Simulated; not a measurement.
# AlH (SMILES [AlH]) at BHLYP/3-21G

Aim: the electronic atomisation energy of AlH at BHLYP/3-21G, from 3 runs. 

The results are computed with an electronic-structure code.

45 further runs of the same task are left out: 45 set aside as unsound or not needed.

**1. The system as given**

AlH: 2 atoms, total charge 0, spin state singlet. SMILES: `[AlH]`. The shape is that of a PBE0-D4/def2-TZVP optimisation.

Bond lengths: Al1–H2 1.665 Å.

**2. A single-point energy at BHLYP/3-21G**

File run.yaml:

```yaml
crystal:
  periodic: [false, false, false]
  atoms:
    - {symbol: Al, position_ang: [-0.000000, 0.000000, -0.025640]}
    - {symbol: H, position_ang: [0.000000, -0.000000, 1.639110]}
basis:
  gaussian:
    orbitals: 3-21G.json
total_charge: 0
hamiltonian:
  xc: {name: BHLYP}
accuracy: high
```

The basis set 3-21G is read from a file made from the Basis Set Exchange's data (not shown).

Command:

```bash
$ dft run run.yaml --threads 1 --pin off --max-ram 3480MiB --events-out events.jsonl --progress --plain --runs-dir runs
```

The program printed:

```text
Warning: RAYON_NUM_THREADS=1 ignored (pool sized by the plan → 1); use --threads N
Functional definition: BHLYP
  name "BHLYP"
  parameter a = 0.5
  exchange = (1 - a)*b88_x + a*exact_x
  correlation = lyp_c
280 factors; integrals over basis functions are off by at most 2.6e-9 eV
mean field evaluation 1: about -6574.9865 eV, gradient 6.4e0 eV
mean field evaluation 2: about -6575.1933 eV, gradient 1.8e0 eV
mean field evaluation 4: about -6575.2107 eV, gradient 1.4e-1 eV
mean field evaluation 8: about -6575.2097 eV, gradient 1.5e-3 eV
mean field -6575.20966672 eV, -241.6344984149 hartree, gradient 6.8e-8 eV, S^2 0.000000; 0 other end points of the search recorded, 0 dependent functions left out
reference -6575.20968436 eV, -241.6344990631 hartree; 7, 7 occupied and 8, 8 virtual orbitals, 280 factors
Total energy: -6575.20968436 eV, -241.6344990631 hartree
```

It took 0.36 s on 1 thread of Arm Neoverse V2, shared host.

**3. The Al atom**

File molecule.yaml:

```yaml
crystal:
  periodic: [false, false, false]
  atoms:
    - symbol: Al
      position_ang: [0.000000, 0.000000, 0.000000]
basis:
  gaussian: {orbitals: 3-21G.json}
magnetization: {spin_polarized: true, initial_magnetization: 1}
hamiltonian: {xc: {name: BHLYP}}
accuracy: high
```

The basis set 3-21G is read from a file made from the Basis Set Exchange's data (not shown).

Run the same way, it converges to -241.03373 Eh (log not shown).

**4. The H atom**

File in.yaml:

```yaml
crystal:
  periodic: [false, false, false]
  atoms:
    - {symbol: H, position_ang: [0.000000, 0.000000, 0.000000]}
basis:
  gaussian:
    orbitals: 3-21G.json
magnetization:
  spin_polarized: true
  initial_magnetization: 1
hamiltonian:
  xc: {name: BHLYP}
accuracy: high
```

The basis set 3-21G is read from a file made from the Basis Set Exchange's data (not shown).

Run the same way, it converges to -0.49419 Eh (log not shown).

**5. What came out**

At BHLYP/3-21G:

```
                     quantity          value
       molecule: total energy  -241.63450 Eh
        Al atom: total energy  -241.03373 Eh
                Al atom: ⟨S²⟩          0.750
         H atom: total energy    -0.49419 Eh
                 H atom: ⟨S²⟩          0.750
electronic atomisation energy       2.900 eV
```

**Reading.** Taking the molecule apart into free atoms costs 2.90 eV (280 kJ/mol), before zero-point energy and without spin-orbit coupling. The basis has no polarisation functions, which makes bonds too weak.
